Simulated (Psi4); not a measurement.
**InH2ClO (SMILES [OH][InH][Cl]): UB97-3c/def2-mTZVP (core potential)**

What is the energy change on altering one bond length of InH2ClO at UB97-3c/def2-mTZVP (core potential)? Input form: a Python script.

The calculation is run with Psi4 1.11.

2 further runs of the same task are left out: 1 that didn't finish, 1 set aside as unsound or not needed.

**1. The structure to begin with**

InH2ClO: 5 atoms, total charge 0, spin state singlet. SMILES: `[OH][InH][Cl]`. The coordinates come from a PBE0-D4/def2-TZVP relaxation. This is one conformer, not always the lowest.

Bond lengths: O1–In2 1.968 Å, In2–Cl3 2.333 Å, O1–H4 0.961 Å, In2–H5 1.688 Å. Angles: O1–In2–Cl3 109.8°, O1–In2–H5 126.8°, Cl3–In2–H5 123.4°, In2–O1–H4 111.6°.

**2. Energy and forces at UB97-3c/def2-mTZVP (core potential)**

job.py

```python
import psi4

psi4.set_memory('1600 MB')
psi4.set_num_threads(1)
psi4.set_output_file('clh2ino.out', False)

geom = psi4.geometry("""
0 1
O
In 1 1.967745
Cl 2 2.33333 1 109.84452
H 1 0.961173 2 111.63953 3 0.01517
H 2 1.68779 1 126.79842 4 -179.97627
""")

options = {'reference': 'uks', 'scf_type': 'pk'}
psi4.set_options(options)

energy_value, wavefunction = psi4.gradient('b97-3c', return_wfn=True)
print('gradient / Eh bohr^-1')
print(energy_value.np.round(6))
print(f'energy = {wavefunction.energy():.10f} Eh')
for k, v in sorted(psi4.core.scalar_variables().items()):
    print(f'{k:45s} {v:18.10f}')
```

On the command line:

```bash
$ python job.py
```

clh2ino.out:

```text
[...]
    !!!  WARNING: ECP capability is in beta. Please check occupations closely.  !!!
[...]
  Running in c1 symmetry.
[...]
  Nuclear repulsion =  168.631626514285784
[...]
  Multiplicity = 1
[...]
  Nalpha       = 24
  Nbeta        = 24
[...]
    Number of basis functions: 88
[...]
   @UKS iter   1:  -726.66490011810185   -6.58717e-01   1.18676e-02 DIIS/ADIIS
[...]
   @UKS iter  13:  -727.08854128352584   -5.91172e-12   2.91453e-09 DIIS
[...]
   @S^2 Observed:                7.105427358E-14
[...]
    Orbital Energies [Eh]
    ---------------------
    Alpha Occupied:
       1A   -100.615031     2A    -18.743397     3A     -9.200739
       4A     -7.032727     5A     -7.026918     6A     -7.026008
       7A     -4.529174     8A     -2.976222     9A     -2.967783
      10A     -2.964155    11A     -0.899265    12A     -0.759280
      13A     -0.736697    14A     -0.734874    15A     -0.731994
      16A     -0.727150    17A     -0.694513    18A     -0.439466
      19A     -0.376858    20A     -0.316403    21A     -0.288840
      22A     -0.282312    23A     -0.265881    24A     -0.263114
    Alpha Virtual:
      25A     -0.084292    26A     -0.077891    27A     -0.012087
[...]
  @UKS Final Energy:  -727.08854128352584
   => Energetics <=
    Nuclear Repulsion Energy =            168.6316265142857844
    One-Electron Energy =               -1412.3372924641230384
    Two-Electron Energy =                 571.2375564347871659
    DFT Exchange-Correlation Energy =     -54.6032952138109238
    Empirical Dispersion Energy =          -0.0171365546647093
    VV10 Nonlocal Energy =                  0.0000000000000000
    Total Energy =                       -727.0885412835258421
[...]
 Multipole Moments:
 ------------------------------------------------------------------------------------
     Multipole            Electronic (a.u.)      Nuclear  (a.u.)        Total (a.u.)
 ------------------------------------------------------------------------------------
 L = 1.  Multiply by 2.5417464519 to convert [e a0] to [Debye]
 Dipole X            :          0.0005379           -0.0005898           -0.0000519
 Dipole Y            :         28.9996794          -28.4245239            0.5751555
 Dipole Z            :          4.1153860           -4.0257669            0.0896192
 Magnitude           :                                                    0.5820957
[...]
  -Total Gradient:
     Atom            X                  Y                   Z
    ------   -----------------  -----------------  -----------------
       1        0.000000926098    -0.003942422418     0.008305267307
       2        0.000004629318    -0.005498908473    -0.005933118612
       3       -0.000000610019     0.006534126277    -0.002874970310
       4       -0.000002162872     0.003130485475     0.000625462220
       5       -0.000002811328    -0.000601198010    -0.000317796249
[...]
```

Standard output:

```text
gradient / Eh bohr^-1
[[ 1.000e-06 -3.942e-03  8.305e-03]
 [ 5.000e-06 -5.499e-03 -5.933e-03]
 [-1.000e-06  6.534e-03 -2.875e-03]
 [-2.000e-06  3.130e-03  6.250e-04]
 [-3.000e-06 -6.010e-04 -3.180e-04]]
energy = -727.0885412835 Eh
B973C DISPERSION CORRECTION ENERGY                 -0.0078880416
CURRENT ENERGY                                   -727.0885412835
CURRENT REFERENCE ENERGY                         -727.0885412835
DD SOLVATION ENERGY                                 0.0000000000
DFT FUNCTIONAL TOTAL ENERGY                      -727.0714047289
DFT TOTAL ENERGY                                 -727.0885412835
DFT VV10 ENERGY                                     0.0000000000
DFT XC ENERGY                                     -54.6032952138
DISPERSION CORRECTION ENERGY                       -0.0078880416
GRID ELECTRONS ALPHA                               23.9999879572
GRID ELECTRONS BETA                                23.9999879572
GRID ELECTRONS TOTAL                               47.9999759143
NUCLEAR REPULSION ENERGY                          168.6316265143
ONE-ELECTRON ENERGY                             -1412.3372924641
PCM POLARIZATION ENERGY                             0.0000000000
PE ENERGY                                           0.0000000000
SCF ITERATION ENERGY                             -727.0885412835
SCF ITERATIONS                                     13.0000000000
SCF TOTAL ENERGY                                 -727.0885412835
TWO-ELECTRON ENERGY                               571.2375564348
XC GRID RADIAL POINTS                              75.0000000000
XC GRID SPHERICAL POINTS                          302.0000000000
XC GRID TOTAL POINTS                           109425.0000000000
```

It took 13 s on 1 thread of INTEL XEON PLATINUM 8581C at 2.10GHz (Emerald Rapids), shared host; peak memory 0.56 GiB.

**3. The distorted shape at the same level**

clh2ino.sdf

```

     RDKit          3D

  5  3  0  0  0  0  0  0  0  0999 V2000
   -1.7440   -0.4429   -0.5607 O   0  0  0  0  0  0  0  0  0  0  0  0
    0.0956   -0.1729    0.0835 In  0  0  0  0  0  3  0  0  0  0  0  0
    0.9340   -2.1720    0.9467 Cl  0  0  0  0  0  0  0  0  0  0  0  0
   -2.0356   -1.3495   -0.4307 H   0  0  0  0  0  0  0  0  0  0  0  0
    1.3343    1.8385    0.0265 H   0  0  0  0  0 15  0  0  0  0  0  0
  2  1  2  0
  3  2  1  0
  4  1  1  0
M  CHG  3   1   1   2  -2   5   1
M  END
$$$$
```

job.py

```python
import psi4
from rdkit import Chem

psi4.set_memory(1600000000)
psi4.set_num_threads(1)
psi4.set_output_file('clh2ino.out', False)

rd = Chem.SDMolSupplier('clh2ino.sdf', removeHs=False, sanitize=False)[0]
xyz = rd.GetConformer().GetPositions()
atoms = '\n'.join(f'{a.GetSymbol()} {x:.4f} {y:.4f} {z:.4f}' for a, (x, y, z) in zip(rd.GetAtoms(), xyz))
mol = psi4.geometry('0 1\n' + atoms + '\nsymmetry c1')

options = {'reference': 'uks', 'scf_type': 'pk', 'guess_mix': True}
psi4.set_options(options)

result, w = psi4.gradient('b97-3c', return_wfn=True)
print('gradient / Eh bohr^-1')
print(result.np.round(6))
print(f'energy = {w.energy():.10f} Eh')
```

On the command line:

```bash
$ python job.py
```

clh2ino.out, shortened:

```text
[...]
    !!!  WARNING: ECP capability is in beta. Please check occupations closely.  !!!
[...]
  Running in c1 symmetry.
[...]
  Nuclear repulsion =  166.174239377334317
[...]
  Multiplicity = 1
[...]
  Nalpha       = 24
  Nbeta        = 24
[...]
    Number of basis functions: 88
[...]
   @UKS iter   1:  -726.45825551760311   -5.04756e-01   1.30622e-02 ADIIS/DIIS
[...]
   @UKS iter  17:  -727.04321149146813   -3.74030e-11   6.01998e-09 DIIS
[...]
   @S^2 Observed:                8.171241461E-13
[...]
  @UKS Final Energy:  -727.04321149146813
   => Energetics <=
    Nuclear Repulsion Energy =            166.1742393773343167
    One-Electron Energy =               -1407.0969005962715528
    Two-Electron Energy =                 568.4198414317058905
    DFT Exchange-Correlation Energy =     -54.5238563801579872
    Empirical Dispersion Energy =          -0.0165353240787304
    VV10 Nonlocal Energy =                  0.0000000000000000
    Total Energy =                       -727.0432114914681279
[...]
 Multipole Moments:
 ------------------------------------------------------------------------------------
     Multipole            Electronic (a.u.)      Nuclear  (a.u.)        Total (a.u.)
 ------------------------------------------------------------------------------------
 L = 1.  Multiply by 2.5417464519 to convert [e a0] to [Debye]
 Dipole X            :          1.9008260           -2.0199596           -0.1191336
 Dipole Y            :         27.2896068          -27.0771349            0.2124719
 Dipole Z            :         -6.5849870            6.4815769           -0.1034101
 Magnitude           :                                                    0.2646333
[...]
  -Total Gradient:
     Atom            X                  Y                   Z
    ------   -----------------  -----------------  -----------------
       1        0.011246474891    -0.007319385752     0.006346055371
       2       -0.030675237173    -0.042537127191    -0.000542180903
       3       -0.004758033939     0.005624792422    -0.003362899632
       4       -0.000580531201     0.004592491436    -0.001457773917
       5        0.024718829836     0.039280824056    -0.000905801658
[...]
```

Standard output:

```text
gradient / Eh bohr^-1
[[ 0.011246 -0.007319  0.006346]
 [-0.030675 -0.042537 -0.000542]
 [-0.004758  0.005625 -0.003363]
 [-0.000581  0.004592 -0.001458]
 [ 0.024719  0.039281 -0.000906]]
energy = -727.0432114915 Eh
```

Wall time 14 s (1 thread of INTEL XEON PLATINUM 8581C at 2.10GHz (Emerald Rapids), shared host); peak memory 0.58 GiB.

**4. What came out**

At UB97-3c/def2-mTZVP (core potential):

```
                                                          quantity          value
                                         first shape: total energy  -727.08854 Eh
                                        first shape: dipole moment         1.48 D
                                          first shape: HOMO energy       -7.16 eV
                                          first shape: LUMO energy       -2.29 eV
                                        first shape: HOMO–LUMO gap        4.87 eV
                             first shape: largest force on an atom     0.473 eV/Å
                                     distorted shape: total energy  -727.04321 Eh
                                    distorted shape: dipole moment         0.67 D
                                      distorted shape: HOMO energy       -7.30 eV
                                      distorted shape: LUMO energy       -3.95 eV
                                    distorted shape: HOMO–LUMO gap        3.35 eV
                         distorted shape: largest force on an atom     2.697 eV/Å
energy change with the In2–H5 bond stretched from 1.688 to 2.363 Å       1.233 eV
```

**Reading.** With the In2–H5 bond stretched from 1.688 to 2.363 Å the energy rises by 1.23 eV (28 kcal/mol). The first shape isn't relaxed at this level, so the change isn't measured from a minimum. The largest force (first shape) is 0.47 eV/Å: the shape isn't a stationary point for this species at this level.
